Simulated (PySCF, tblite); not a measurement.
# C4H5N: Lewis adducts, NMR shifts

What do calculations give for the Lewis adducts, NMR shifts of C4H5N (`C=C(C)C#N`)?

Programs: tblite 0.8.0 and PySCF 2.14.0, with routines of our own; each step states its level. All values are computed. Atoms count from 0.

## Step 1: The system as given

10 atoms, charge 0, multiplicity 1; geometry from: start built from the parent or by distance geometry.

## Step 2: Relaxing the molecule with GFN2-xTB

The job: settings as JSON, then the geometry in Å.

```
{"job": {"kind": "relax", "xc": "GFN2-xTB", "basis": "xTB"}, "charge": 0, "multiplicity": 1}
C      0.131000     1.331400     0.436600
C      0.244400     0.107100    -0.032600
C     -0.919000    -0.815800    -0.050600
C      1.516800    -0.399700    -0.483700
N      2.528500    -0.848200    -0.823400
H      0.995700     1.956600     0.446600
H     -0.803200     1.760300     0.775300
H     -1.754700    -0.266600    -0.586100
H     -0.671600    -1.696900    -0.706300
H     -1.250000    -1.119000     0.979100
```

Run with:

```sh
$ OMP_NUM_THREADS=1 python redox_run.py task.json out
```

This one command runs all jobs of the session in turn.

What it wrote:

```text
step      E/eV     max force
  0    -379.72652    1.675
  1    -379.79412    3.177
  2    -379.81283    2.357
  3    -379.86979    0.609
  4    -379.88310    0.356
  5    -379.89348    0.348
  6    -379.89859    0.139
  7    -379.90008    0.092
  8    -379.90151    0.084
  9    -379.90210    0.070
 10    -379.90259    0.062
 11    -379.90304    0.073
 12    -379.90348    0.070
 13    -379.90382    0.052
 14    -379.90412    0.058
 15    -379.90447    0.057
 16    -379.90486    0.077
 17    -379.90515    0.058
 18    -379.90530    0.032
 19    -379.90538    0.027
 20    -379.90544    0.028
 21    -379.90549    0.030
 22    -379.90553    0.022
 23    -379.90558    0.023
 24    -379.90567    0.033
 25    -379.90579    0.043
 26    -379.90595    0.051
 27    -379.90613    0.050
 28    -379.90634    0.049
 29    -379.90659    0.052
 30    -379.90686    0.049
 31    -379.90711    0.040
 32    -379.90738    0.055
 33    -379.90782    0.071
 34    -379.90865    0.115
 35    -379.90994    0.159
 36    -379.91173    0.163
 37    -379.90902    0.456
 38    -379.91543    0.167
 39    -379.91707    0.140
 40    -379.91992    0.346
 41    -379.92253    0.147
 42    -379.92488    0.084
 43    -379.92783    0.183
 44    -379.92907    0.103
 45    -379.93052    0.110
 46    -379.93182    0.113
 47    -379.93275    0.101
 48    -379.93367    0.075
 49    -379.93448    0.114
 50    -379.93470    0.109
 51    -379.93567    0.065
 52    -379.93617    0.066
 53    -379.93683    0.073
 54    -379.93746    0.053
 55    -379.93815    0.071
 56    -379.93857    0.063
 57    -379.93855    0.075
 58    -379.93887    0.035
 59    -379.93895    0.027
 60    -379.93908    0.029
 61    -379.93912    0.021
 62    -379.93915    0.008
```

The steps of the relaxation: (not every step is listed)

```
step  energy from step 0 (eV)  largest force (eV/Å)
   0                   0.0000                1.6755
   1                  -0.0676                3.1772
   2                  -0.0863                2.3573
   3                  -0.1433                0.6090
   4                  -0.1566                0.3559
   5                  -0.1670                0.3477
   6                  -0.1721                0.1392
   7                  -0.1736                0.0920
   8                  -0.1750                0.0840
  12                  -0.1770                0.0699
  16                  -0.1783                0.0774
  20                  -0.1789                0.0278
  24                  -0.1791                0.0327
  28                  -0.1798                0.0487
  32                  -0.1809                0.0551
  36                  -0.1852                0.1635
  40                  -0.1934                0.3456
  44                  -0.2026                0.1025
  48                  -0.2072                0.0748
  52                  -0.2097                0.0665
  56                  -0.2121                0.0626
  57                  -0.2120                0.0748
  58                  -0.2124                0.0352
  59                  -0.2124                0.0272
  60                  -0.2126                0.0288
  61                  -0.2126                0.0206
  62                  -0.2126                0.0084
```

Distances of close pairs at the start and the end, largest changes first:

```
 bond  before (Å)  after (Å)  change (Å)
C2–H7       1.134      1.087      -0.047
C2–H8       1.126      1.090      -0.036
C2–H9       1.123      1.090      -0.034
C1–C3       1.442      1.418      -0.024
C0–C1       1.316      1.331      +0.015
C1–C2       1.485      1.498      +0.013
C3–N4       1.158      1.146      -0.011
C0–H5       1.067      1.077      +0.010
```

The final coordinates are the input of the step that follows.

## Step 3: Harmonic vibrations with GFN2-xTB

The job: settings as JSON, then the geometry in Å.

```
{"job": {"kind": "ir", "xc": "GFN2-xTB", "basis": "xTB"}, "charge": 0, "multiplicity": 1}
C      0.140129     1.414322     0.279618
C      0.234100     0.117332    -0.002859
C     -0.928102    -0.824486    -0.086919
C      1.502720    -0.466000    -0.249842
N      2.519958    -0.954216    -0.451731
H      1.008159     2.049647     0.327910
H     -0.814239     1.876031     0.470176
H     -1.855830    -0.303932     0.136015
H     -0.990751    -1.254871    -1.086074
H     -0.798379    -1.644518     0.618650
```

What it wrote:

```text
mode    cm-1     km/mol
  1     114.0      1.16
  2     175.3      5.43
  3     262.6      4.12
  4     365.0      0.64
  5     534.4      6.88
  6     562.2      5.69
  7     717.8      0.39
  8     811.0      1.56
  9     903.3     29.63
 10     958.0      2.48
 11    1017.0     13.33
 12    1039.3      3.14
 13    1270.7      7.78
 14    1389.9      2.38
 15    1405.6      5.80
 16    1464.8      6.68
 17    1474.2      9.16
 18    1677.9     11.52
 19    2377.1    138.87
 20    3010.4     16.13
 21    3024.3     11.73
 22    3049.1     20.98
 23    3105.8      7.96
 24    3136.2     22.97
ZPE 202.443  H(298)-E 219.946  G(298)-E 127.390 kJ/mol  S 310.43 J/(mol K)
```

The strongest bands and the atoms that carry them (share of the mass-weighted mode):

```
cm⁻¹  km/mol                               atoms
 903    29.6           H6 41 %, H5 33 %, C0 23 %
1017    13.3  H7 31 %, C2 22 %, H9 17 %, H8 17 %
1678    11.5                    C1 53 %, C0 39 %
2377   138.9                    C3 60 %, N4 39 %
3010    16.1                    H8 53 %, H9 39 %
3024    11.7                    H9 55 %, H8 41 %
3049    21.0                             H7 93 %
3136    23.0                    H5 58 %, H6 32 %
```

## Step 4: Optimising the geometry at PBE0-D3(BJ)/ma-def2-SVP

The job, as its differences from that of step 3:

```diff
@@ -1,2 +1,2 @@
-{"job": {"kind": "ir", "xc": "GFN2-xTB", "basis": "xTB"}, "charge": 0, "multiplicity": 1}
+{"job": {"xc": "PBE0", "basis": "ma-def2-SVP", "d3": "d3bj", "grid": 1, "kind": "geom"}, "charge": 0, "multiplicity": 1}
 C      0.140129     1.414322     0.279618
```

What it wrote:

```text
step   0  E = -209.74838612  max force = 0.030009
step   1  E = -209.74994274  max force = 0.001494
step   2  E = -209.74995173  max force = 0.000180
optimisation converged
```

Wall time 12 s (1 thread of Arm Neoverse V1, shared host); peak memory 0.44 GiB.

Along the way:

```
step  energy from step 0 (eV)  largest force component (eV/Å)
   0                   0.0000                          1.5431
   1                  -0.0424                          0.0768
   2                  -0.0426                          0.0093
```

Distances of close pairs at the start and the end, largest changes first:

```
 bond  before (Å)  after (Å)  change (Å)
C1–C3       1.418      1.438      +0.020
C0–H6       1.077      1.093      +0.016
C0–H5       1.077      1.092      +0.015
C3–N4       1.146      1.160      +0.013
C0–C1       1.331      1.342      +0.011
C2–H9       1.090      1.101      +0.011
C2–H8       1.090      1.101      +0.011
C2–H7       1.087      1.098      +0.011
```

The next job starts from the end point, and lists it.

```
                         at the end point                value
  point group (found at 0.08 Å tolerance)                   Cs
rotational constants (GHz, main isotopes)  9.284, 4.169, 2.930
                        dipole moment (D)                 4.09
```

## Step 5: Harmonic vibrations (C4H5N): PBE0-D3(BJ)/ma-def2-SVP

The job: settings as JSON, then the geometry in Å.

```
{"job": {"xc": "PBE0", "basis": "ma-def2-SVP", "d3": "d3bj", "grid": 2, "kind": "hessian"}, "charge": 0, "multiplicity": 1}
C      0.146354     1.421525     0.285544
C      0.234157     0.113635    -0.003004
C     -0.936476    -0.822290    -0.089465
C      1.526561    -0.465186    -0.253358
N      2.553654    -0.962919    -0.459031
H      1.032705     2.057252     0.334208
H     -0.825697     1.881551     0.479601
H     -1.873087    -0.290923     0.125704
H     -1.006624    -1.268575    -1.093652
H     -0.828267    -1.651202     0.627114
```

What it wrote:

```text
coarse grid: 8512 points
cycle   1  E = -209.6791242808  dE =  4.636e-01  |g| = 4.004e-01  |ddm| = 3.884e+00
cycle   2  E = -209.5544320192  dE =  1.247e-01  |g| = 8.565e-01  |ddm| = 1.227e+00
cycle   3  E = -209.7182356690  dE = -1.638e-01  |g| = 1.019e-01  |ddm| = 7.473e-01
cycle   4  E = -209.7207178082  dE = -2.482e-03  |g| = 3.039e-02  |ddm| = 1.359e-01
cycle   5  E = -209.7209308230  dE = -2.130e-04  |g| = 1.009e-02  |ddm| = 4.629e-02
cycle   6  E = -209.7209591267  dE = -2.830e-05  |g| = 3.048e-03  |ddm| = 1.612e-02
cycle   7  E = -209.7209614034  dE = -2.277e-06  |g| = 6.380e-04  |ddm| = 4.138e-03
final grid: 82688 points
cycle   8  E = -209.7499671169  dE = -1.507e-05  |g| = 5.334e-03  |ddm| = 6.032e-02
cycle   9  E = -209.7499661889  dE =  9.280e-07  |g| = 5.753e-03  |ddm| = 1.458e-02
cycle  10  E = -209.7499748838  dE = -8.695e-06  |g| = 8.612e-04  |ddm| = 7.412e-03
cycle  11  E = -209.7499750669  dE = -1.831e-07  |g| = 1.799e-04  |ddm| = 1.087e-03
cycle  12  E = -209.7499750754  dE = -8.451e-09  |g| = 6.356e-05  |ddm| = 3.190e-04
cycle  13  E = -209.7499750760  dE = -6.303e-10  |g| = 4.289e-05  |ddm| = 8.701e-05
cycle  14  E = -209.7499750764  dE = -4.054e-10  |g| = 6.397e-06  |ddm| = 4.548e-05
cycle  15  E = -209.7499750764  dE = -1.012e-11  |g| = 6.028e-07  |ddm| = 9.422e-06
converged SCF energy = -209.7499750764

mode    cm-1
  1     173.5
  2     193.7
  3     289.7
  4     388.8
  5     567.8
  6     600.9
  7     755.6
  8     787.0
  9     958.7
 10     968.8
 11    1019.2
 12    1056.3
 13    1301.4
 14    1391.6
 15    1419.0
 16    1447.4
 17    1462.7
 18    1716.9
 19    2379.9
 20    3062.6
 21    3149.8
 22    3177.6
 23    3181.8
 24    3288.4
ZPE 207.786  H(298)-E 224.602  G(298)-E 133.577 kJ/mol  S 305.30 J/(mol K)
```

It took 2.7 min on 1 thread of Arm Neoverse V1, shared host; peak memory 1.6 GiB.

Zero-point energy 207.79 kJ/mol (xTB gave 202.44).

## Step 6: Single point (C₄H₅N): wB97X-D3(BJ)/ma-def2-TZVP

Geometry: PBE0-D3(BJ)/ma-def2-SVP.

The job, as its differences from that of step 5:

```diff
@@ -1,2 +1,2 @@
-{"job": {"xc": "PBE0", "basis": "ma-def2-SVP", "d3": "d3bj", "grid": 2, "kind": "hessian"}, "charge": 0, "multiplicity": 1}
+{"job": {"kind": "sp", "xc": "wB97X", "basis": "ma-def2-TZVP", "d3": "d3bj", "grid": 2}, "charge": 0, "multiplicity": 1}
 C      0.146354     1.421525     0.285544
```

What it wrote:

```text
coarse grid: 8512 points
cycle   1  E = -210.2679065456  dE =  6.473e-01  |g| = 4.917e-01  |ddm| = 2.412e+00
cycle   2  E = -210.2156868358  dE =  5.222e-02  |g| = 7.602e-01  |ddm| = 8.741e-01
cycle   3  E = -210.3328981623  dE = -1.172e-01  |g| = 3.171e-02  |ddm| = 4.192e-01
cycle   4  E = -210.3333258172  dE = -4.277e-04  |g| = 9.488e-03  |ddm| = 9.136e-02
cycle   5  E = -210.3333567163  dE = -3.090e-05  |g| = 3.484e-03  |ddm| = 2.199e-02
cycle   6  E = -210.3333603560  dE = -3.640e-06  |g| = 8.608e-04  |ddm| = 6.138e-03
final grid: 82688 points
cycle   7  E = -210.3178797984  dE = -3.325e-05  |g| = 2.409e-03  |ddm| = 8.100e-02
cycle   8  E = -210.3178805631  dE = -7.647e-07  |g| = 1.826e-03  |ddm| = 7.481e-03
cycle   9  E = -210.3178812241  dE = -6.610e-07  |g| = 6.162e-04  |ddm| = 1.544e-03
cycle  10  E = -210.3178812914  dE = -6.733e-08  |g| = 2.827e-04  |ddm| = 5.986e-04
cycle  11  E = -210.3178813084  dE = -1.703e-08  |g| = 3.102e-05  |ddm| = 3.386e-04
cycle  12  E = -210.3178813087  dE = -3.155e-10  |g| = 1.485e-05  |ddm| = 7.034e-05
converged SCF energy = -210.3178813087
```

It took 12 s on 1 thread of Arm Neoverse V1, shared host; peak memory 0.88 GiB.

Orbitals, density, ELF and potential are computed afterwards from the orbital file.

Frontier orbitals at wB97X/ma-def2-TZVP, with the share of their density that lies nearest to each atom:

```
orbital  energy (eV)                                                  lies on
   HOMO       -10.40                                C0 32 %; C1 26 %; N4 20 %
   LUMO         0.56  C0, C1 about 22 % each; N4 14 %; H5, H6 about 12 % each
```

ELF in a plane through or near 8 of the atoms.

Ten even steps from '0' (0.00) to '9' (1.00):
```
0000000000000000000000000000
0000000000000000000000000000
0000000000000000000000000000
0000000000000001100000000000
0000000000000399984000000000
0000000122000699996000000000
0000003999820399996344300000
0000016999980057427999970000
0000003899982156546999980000
0000000352228727855999850000
0000001464138641520000000000
0000000345432489765200000000
0000000122100352347641000000
0000000000001577788642000000
0000000000002467264873100000
0000000000001367879984100000
0000000000000157999872000000
0000000000000013566420000000
0000000000000000000000000000
0000000000000000000000000000
```
The map spans 9.5 Å across and 10.2 Å up, centred on the molecule. Atoms in the plane (x, y in Å): C0 (1.1, 1.0), C1 (0.2, -0.1), C2 (-1.3, 0.0), C3 (0.8, -1.4), N4 (1.2, -2.5), H5 (2.2, 0.8), H6 (0.7, 2.0), H7 (-1.6, 1.1).

On the surface of density 0.002 e/bohr³ the electrostatic potential runs from -1.76 V near N4 to 1.37 V near H6.

## Step 7: Relaxing the molecule with GFN2-xTB

This step treats C4H6N−, `CC(C)=C=[N-]`.

The job: settings as JSON, then the geometry in Å.

```
{"job": {"kind": "relax", "xc": "GFN2-xTB", "basis": "xTB"}, "charge": -1, "multiplicity": 1}
C      0.162600     1.415400     0.280300
C      0.223400     0.122300    -0.026000
C     -0.919000    -0.829900    -0.086300
C      1.524100    -0.450600    -0.274000
N      2.550400    -0.966800    -0.447700
H      1.021700     2.055500     0.325400
H     -0.825300     1.887400     0.468600
H     -1.861600    -0.281900     0.130700
H     -0.997600    -1.275400    -1.094900
H     -0.837600    -1.653900     0.632400
H     -0.065800     1.472500    -0.803200
```

What it wrote:

```text
step      E/eV     max force
  0    -395.55585   15.310
  1    -396.52089   15.179
  2    -397.30977    9.647
  3    -398.06103    2.851
  4    -398.40316    1.978
  5    -398.67585    1.298
  6    -398.74177    0.921
  7    -398.78648    0.481
  8    -398.80109    0.359
  9    -398.81505    0.240
 10    -398.81987    0.183
 11    -398.82451    0.176
 12    -398.82626    0.099
 13    -398.82722    0.086
 14    -398.82799    0.078
 15    -398.82899    0.121
 16    -398.83017    0.119
 17    -398.83156    0.100
 18    -398.83329    0.137
 19    -398.83565    0.157
 20    -398.83866    0.215
 21    -398.84139    0.180
 22    -398.84330    0.137
 23    -398.84484    0.122
 24    -398.84615    0.114
 25    -398.84731    0.117
 26    -398.84839    0.069
 27    -398.84931    0.080
 28    -398.85011    0.088
 29    -398.85101    0.089
 30    -398.85247    0.095
 31    -398.85458    0.149
 32    -398.85767    0.409
 33    -398.86223    0.227
 34    -398.86827    0.490
 35    -398.83175    0.991
 36    -398.87595    0.313
 37    -398.87754    0.175
 38    -398.88082    0.143
 39    -398.88385    0.333
 40    -398.88706    0.287
 41    -398.88878    0.266
 42    -398.89007    0.136
 43    -398.89046    0.066
 44    -398.89089    0.093
 45    -398.89130    0.145
 46    -398.89190    0.159
 47    -398.89242    0.110
 48    -398.89288    0.067
 49    -398.89331    0.093
 50    -398.89382    0.125
 51    -398.89430    0.098
 52    -398.89459    0.032
 53    -398.89472    0.032
 54    -398.89480    0.042
 55    -398.89489    0.035
 56    -398.89496    0.020
 57    -398.89500    0.020
 58    -398.89504    0.030
 59    -398.89511    0.038
 60    -398.89526    0.041
 61    -398.89549    0.038
 62    -398.89573    0.034
 63    -398.89588    0.037
 64    -398.89596    0.034
 65    -398.89605    0.029
 66    -398.89617    0.033
 67    -398.89630    0.027
 68    -398.89638    0.025
 69    -398.89644    0.025
 70    -398.89652    0.026
 71    -398.89664    0.033
 72    -398.89678    0.031
 73    -398.89690    0.034
 74    -398.89700    0.037
 75    -398.89711    0.030
 76    -398.89719    0.028
 77    -398.89725    0.013
 78    -398.89727    0.010
 79    -398.89727    0.004
```

The steps of the relaxation: (not every step is listed)

```
step  energy from step 0 (eV)  largest force (eV/Å)
   0                   0.0000               15.3099
   1                  -0.9650               15.1792
   2                  -1.7539                9.6468
   3                  -2.5052                2.8510
   4                  -2.8473                1.9781
   5                  -3.1200                1.2983
   6                  -3.1859                0.9207
   7                  -3.2306                0.4806
   8                  -3.2452                0.3593
  14                  -3.2721                0.0778
  20                  -3.2828                0.2148
  26                  -3.2925                0.0694
  32                  -3.3018                0.4088
  38                  -3.3250                0.1428
  44                  -3.3350                0.0934
  50                  -3.3380                0.1249
  56                  -3.3391                0.0199
  62                  -3.3399                0.0335
  68                  -3.3405                0.0252
  74                  -3.3411                0.0374
  75                  -3.3413                0.0299
  76                  -3.3413                0.0276
  77                  -3.3414                0.0135
  78                  -3.3414                0.0100
  79                  -3.3414                0.0044
```

Distances of close pairs at the start and the end, largest changes first:

```
 bond  before (Å)  after (Å)  change (Å)
C0–C1       1.330      1.506      +0.175
C1–C3       1.443      1.354      -0.088
C0–H5       1.072      1.092      +0.020
C1–C2       1.488      1.506      +0.017
C3–N4       1.162      1.177      +0.015
C2–H7       1.112      1.102      -0.010
C0–H6       1.111      1.102      -0.009
C2–H8       1.105      1.111      +0.005
```

The end geometry stands in the next job.

## Step 8: Infrared spectrum with GFN2-xTB

The job: settings as JSON, then the geometry in Å.

```
{"job": {"kind": "ir", "xc": "GFN2-xTB", "basis": "xTB"}, "charge": -1, "multiplicity": 1}
C      0.096694     1.479655    -0.083270
C      0.300596     0.004294     0.136950
C     -0.919634    -0.850306    -0.081669
C      1.533193    -0.534511    -0.020563
N      2.611614    -1.006407    -0.021463
H      1.030695     2.024071     0.071615
H     -0.650402     1.888801     0.615821
H     -1.728358    -0.579370     0.615944
H     -1.349703    -0.757348    -1.101577
H     -0.683010    -1.904673     0.076289
H     -0.266476     1.730456    -1.102627
```

What it wrote:

```text
mode    cm-1     km/mol
  1     128.5      1.93
  2     173.5      1.03
  3     186.0      6.54
  4     201.2     11.13
  5     315.3      3.25
  6     430.1     36.85
  7     572.8      6.20
  8     772.4      3.96
  9     977.7      0.08
 10    1005.4     25.58
 11    1014.8      1.92
 12    1071.6     13.72
 13    1176.8      0.02
 14    1380.0     28.13
 15    1392.4     50.82
 16    1415.2     30.44
 17    1503.8      0.91
 18    1508.2      4.65
 19    1534.5      2.21
 20    1545.0     33.05
 21    2264.4    846.84
 22    2665.2     45.37
 23    2680.5    491.54
 24    2817.5     33.49
 25    2833.8    395.34
 26    2969.2    168.05
 27    2973.8     33.30
ZPE 224.357  H(298)-E 243.646  G(298)-E 147.243 kJ/mol  S 323.34 J/(mol K)
```

Which atoms move in the most intense modes:

```
cm⁻¹  km/mol                               atoms
 430    36.9                    C3 72 %, N4 21 %
1392    50.8  H9 15 %, H5 15 %, H7 14 %, H6 14 %
2264   846.8                    C3 64 %, N4 31 %
2665    45.4                   H10 46 %, H8 44 %
2680   491.5                   H8 44 %, H10 42 %
2818    33.5                    H6 47 %, H7 43 %
2834   395.3                    H7 46 %, H6 41 %
2969   168.1                    H5 52 %, H9 41 %
```

## Step 9: Optimising the geometry at PBE0-D3(BJ)/ma-def2-SVP

This step treats C₄H₆N−, `CC(C)=C=[N-]`.

The job, as its differences from that of step 8:

```diff
@@ -1,2 +1,2 @@
-{"job": {"kind": "ir", "xc": "GFN2-xTB", "basis": "xTB"}, "charge": -1, "multiplicity": 1}
+{"job": {"xc": "PBE0", "basis": "ma-def2-SVP", "d3": "d3bj", "grid": 1, "kind": "geom"}, "charge": -1, "multiplicity": 1}
 C      0.096694     1.479655    -0.083270
```

What it wrote:

```text
step   0  E = -210.37065769  max force = 0.029414
step   1  E = -210.37290501  max force = 0.003849
step   2  E = -210.37302101  max force = 0.001384
step   3  E = -210.37302683  max force = 0.000222
optimisation converged
```

Run time: 17 s. Hardware: 1 thread of Arm Neoverse V1, shared host; peak memory 0.47 GiB.

Step by step:

```
step  energy from step 0 (eV)  largest force component (eV/Å)
   0                   0.0000                          1.5125
   1                  -0.0612                          0.1979
   2                  -0.0643                          0.0712
   3                  -0.0645                          0.0114
```

Distances of close pairs at the start and the end, largest changes first:

```
  bond  before (Å)  after (Å)  change (Å)
 C1–C3       1.354      1.382      +0.028
 C2–H8       1.111      1.123      +0.012
C0–H10       1.111      1.123      +0.012
 C3–N4       1.177      1.189      +0.012
 C2–H9       1.092      1.103      +0.011
 C0–H5       1.092      1.103      +0.011
 C2–H7       1.102      1.112      +0.010
 C0–H6       1.102      1.112      +0.010
```

The end geometry stands in the next job.

```
                         at the end point                value
  point group (found at 0.08 Å tolerance)                   Cs
rotational constants (GHz, main isotopes)  8.498, 3.912, 2.783
```

(Continued in part 2 of 3.)
